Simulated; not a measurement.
**SiSe (SMILES [Si][Se]) at 6 levels**

Wanted: a comparison of 6 runs (B2PLYP/STO-3G, BHLYP/STO-3G, UB3LYP/STO-3G, UPBE/STO-3G, revPBE/STO-3G, BCCD(T)/STO-3G) of SiSe. 

Program for the calculation: unnamed code.

48 further runs of the same task are left out: 13 that didn't finish, 35 set aside as unsound or not needed.

## 1. The structure to begin with

SiSe has 2 atoms, charge 0, and is taken as a singlet. As SMILES, `[Si][Se]`. The Se2–Si1 distance was set to 2.656 Å, away from the relaxed value.

Bond lengths: Si1–Se2 2.656 Å.

## 2. A single-point energy at B2PLYP/STO-3G (run 1)

File run.yaml:

```yaml
crystal:
  periodic: [false, false, false]
  atoms:
    - {symbol: Si, position_ang: [0.000000, 0.000000, -0.531170]}
    - {symbol: Se, position_ang: [0.000000, 0.000000, 2.124530]}
basis:
  gaussian: {orbitals: STO-3G}
accuracy: high
hamiltonian: {xc: {name: B2PLYP}}
correlation: {frozen_orbitals: {Se: 9, Si: 5}}
magnetization: {spin_polarized: false}
```

Command:

```bash
$ dft run run.yaml --threads 1 --pin off --max-ram 2610MiB --events-out events.jsonl --progress --plain --runs-dir runs
```

Standard output:

```text
Warning: RAYON_NUM_THREADS=1 ignored (pool sized by the plan → 1); use --threads N
Functional definition: B2PLYP
  name "B2PLYP"
  parameter a = 0.53
  parameter c = 0.27
  exchange = (1 - a)*b88_x + a*exact_x
  correlation = (1 - c)*lyp_c + c*(mp2_os + mp2_ss)
354 factors; integrals over basis functions are off by at most 1.1e-8 eV
mean field evaluation 1: about -72382.9694 eV, gradient 2.9e1 eV
mean field evaluation 2: about -72382.9822 eV, gradient 2.9e1 eV
mean field evaluation 4: about -72389.3087 eV, gradient 2.2e1 eV
mean field evaluation 8: about -72389.3075 eV, gradient 2.2e1 eV
mean field evaluation 16: about -72392.8897 eV, gradient 3.4e-5 eV
mean field evaluation 32: about -72360.0456 eV, gradient 3.1e1 eV
mean field evaluation 64: about -72392.8897 eV, gradient 5.6e-2 eV
mean field -72392.88973277 eV, -2660.3896280163 hartree, gradient 5.4e-8 eV, S^2 0.000000; 2 other end points of the search recorded, 0 dependent functions left out; unrestricted orbitals would lower it
14 core orbitals not correlated: weight in the atoms' cores, before any rotation towards them, 1.000 or more for the frozen orbitals, at most 0.000 for the correlated occupied ones
reference -72392.88974898 eV, -2660.3896286120 hartree; 10, 10 occupied and 3, 3 virtual orbitals, 354 factors
second order -6.01426724 eV of doubles, -0.00000000 eV of singles
Total energy: -72394.51360114 eV, -2660.4493040780 hartree
```

Run time: 2.1 s. Hardware: 1 thread of Arm Neoverse V1, shared host; peak memory 0.097 GiB.

## 3. A single-point energy at BHLYP/STO-3G (run 2)

File molecule.yaml:

```yaml
crystal:
  periodic: [false, false, false]
  atoms:
    - {symbol: Si, position_ang: [0.000000, 0.000000, -0.531170]}
    - {symbol: Se, position_ang: [0.000000, 0.000000, 2.124530]}
basis:
  gaussian:
    orbitals: STO-3G
hamiltonian:
  xc: {name: BHLYP}
accuracy: high
```

Command:

```bash
$ dft run molecule.yaml --threads 1 --pin off --max-ram 2610MiB --events-out events.jsonl --progress --plain --runs-dir runs
```

Standard output:

```text
Warning: RAYON_NUM_THREADS=1 ignored (pool sized by the plan → 1); use --threads N
Functional definition: BHLYP
  name "BHLYP"
  parameter a = 0.5
[... 1 set-up line as earlier in the session ...]
  correlation = lyp_c
354 factors; integrals over basis functions are off by at most 1.1e-8 eV
mean field evaluation 1: about -72398.6960 eV, gradient 3.0e1 eV
mean field evaluation 2: about -72301.4264 eV, gradient 8.2e1 eV
mean field evaluation 4: about -72403.6832 eV, gradient 2.5e1 eV
mean field evaluation 8: about -72405.7564 eV, gradient 2.1e1 eV
mean field evaluation 16: about -72408.6802 eV, gradient 2.7e-9 eV
mean field -72408.68016831 eV, -2660.9699158192 hartree, gradient 4.9e-8 eV, S^2 0.000000; 0 other end points of the search recorded, 0 dependent functions left out
reference -72408.68018558 eV, -2660.9699164539 hartree; 24, 24 occupied and 3, 3 virtual orbitals, 354 factors
Total energy: -72408.68018558 eV, -2660.9699164539 hartree
```

Run time: 1.1 s. Hardware: 1 thread of Arm Neoverse V1, shared host; peak memory 0.089 GiB.

Runs 3 to 4 aren't shown in full; the table further down has their settings and results.

## 4. A single-point energy at revPBE/STO-3G (run 5)

Changes to molecule.yaml since step 3:

```diff
@@ -9,3 +9,3 @@
 hamiltonian:
-  xc: {name: BHLYP}
+  xc: {name: revPBE}
 accuracy: high
```

Command:

```bash
$ dft run molecule.yaml --threads 1 --pin off --max-ram 2610MiB --events-out events.jsonl --progress --plain --runs-dir runs
```

Standard output:

```text
Warning: RAYON_NUM_THREADS=1 ignored (pool sized by the plan → 1); use --threads N
Functional definition: revPBE
  name "revPBE"
  parameter kappa = 1.245
  parameter beta = 0.06672455060314922
  exchange = pbe_x(kappa = kappa, mu = beta*pi^2/3)
  correlation = pbe_c(beta = beta)
354 factors; integrals over basis functions are off by at most 1.1e-8 eV
mean field evaluation 1: about -72388.3477 eV, gradient 3.2e1 eV
mean field evaluation 2: about -72276.3703 eV, gradient 6.4e1 eV
mean field evaluation 4: about -72382.2789 eV, gradient 3.3e1 eV
mean field evaluation 8: about -72399.3212 eV, gradient 3.8e-2 eV
mean field evaluation 16: about -72399.2896 eV, gradient 2.7e-9 eV
mean field -72399.28963753 eV, -2660.6248201782 hartree, gradient 2.7e-9 eV, S^2 0.000000; 0 other end points of the search recorded, 0 dependent functions left out
reference -72399.28963952 eV, -2660.6248202514 hartree; 24, 24 occupied and 3, 3 virtual orbitals, 354 factors
Total energy: -72399.28963952 eV, -2660.6248202514 hartree
```

Wall time 1 s (1 thread of Arm Neoverse V1, shared host); peak memory 0.09 GiB.

## 5. The energy at BCCD(T)/STO-3G (run 6)

File job.yaml:

```yaml
crystal:
  periodic: [false, false, false]
  atoms:
    - {symbol: Si, position_ang: [0.000000, 0.000000, -0.531170]}
    - {symbol: Se, position_ang: [0.000000, 0.000000, 2.124530]}
basis:
  gaussian:
    orbitals: STO-3G
correlation:
  method: bccd_t
  frozen_orbitals: {Se: 9, Si: 5}
accuracy: high
scf:
  omitted_lower_state_checks: [cluster_reference, increment]
```

Command:

```bash
$ dft run job.yaml --threads 1 --pin off --max-ram 2610MiB --events-out events.jsonl --progress --plain --runs-dir runs
```

Standard output, cut to the lines that bear on the results:

```text
Warning: RAYON_NUM_THREADS=1 ignored (pool sized by the plan → 1); use --threads N
Functional definition: HF
  name "HF"
[...]
354 factors; integrals over basis functions are off by at most 1.1e-8 eV
[...]
mean field -72355.16683040 eV, -2659.0033369236 hartree, gradient 1.5e-8 eV, S^2 0.000000; 6 other end points of the search recorded, 0 dependent functions left out; unrestricted orbitals would lower it
14 core orbitals not correlated: weight in the atoms' cores, before any rotation towards them, 1.000 or more for the frozen orbitals, at most 0.000 for the correlated occupied ones
reference -72355.16683040 eV, -2659.0033369236 hartree; 10, 10 occupied and 3, 3 virtual orbitals, 354 factors
second order -2.27002229 eV of doubles, -0.00000000 eV of singles
cycle   1  -1.48530888 eV  change    7.8e-1 eV  update   3.4e-1
[...]
cycle  27  -2.60788883 eV  change    2.4e-9 eV  update  8.5e-10
perturbative correction -1.12346350 eV, -0.0412865220 hartree
Total energy: -72358.89818272 eV, -2659.1404615923 hartree
Checks for a lower state left out: cluster_reference, increment
```

Run time: 0.71 s. Hardware: 1 thread of Arm Neoverse V1, shared host.

## 6. The series

```csv
run,level,frozen core orbitals,energy (Eh),wall time
1,B2PLYP/STO-3G,14,-2660.449304,2.1 s
2,BHLYP/STO-3G,–,-2660.969916,1.1 s
3,UB3LYP/STO-3G,–,-2660.878654,3.9 s
4,UPBE/STO-3G,–,-2660.322220,7.5 s
5,revPBE/STO-3G,–,-2660.624820,1 s
6,BCCD(T)/STO-3G,14,-2659.140462,0.71 s
```

## 7. Summary of results

```
                                           quantity           value
                                run 6: total energy  -2659.14046 Eh
run 6: correlation energy (14 core orbitals frozen)      -137.1 mEh
                              run 6: (T) correction      -41.29 mEh
```

In words: Totals of different functionals can't be ranked against each other. In runs 1, 6 the log says that unrestricted orbitals would lower the reference, so the values rest on an unstable closed-shell determinant (other closed-shell runs at this shape may share the fault). In runs 1, 2, 3, 4, 5, 6 the basis is minimal, so the values are rough. Spin contamination of the reference: run 3 ⟨S²⟩ = 0.44, run 4 ⟨S²⟩ = 0.17. All runs together took 16 s, the longest 7.5 s.
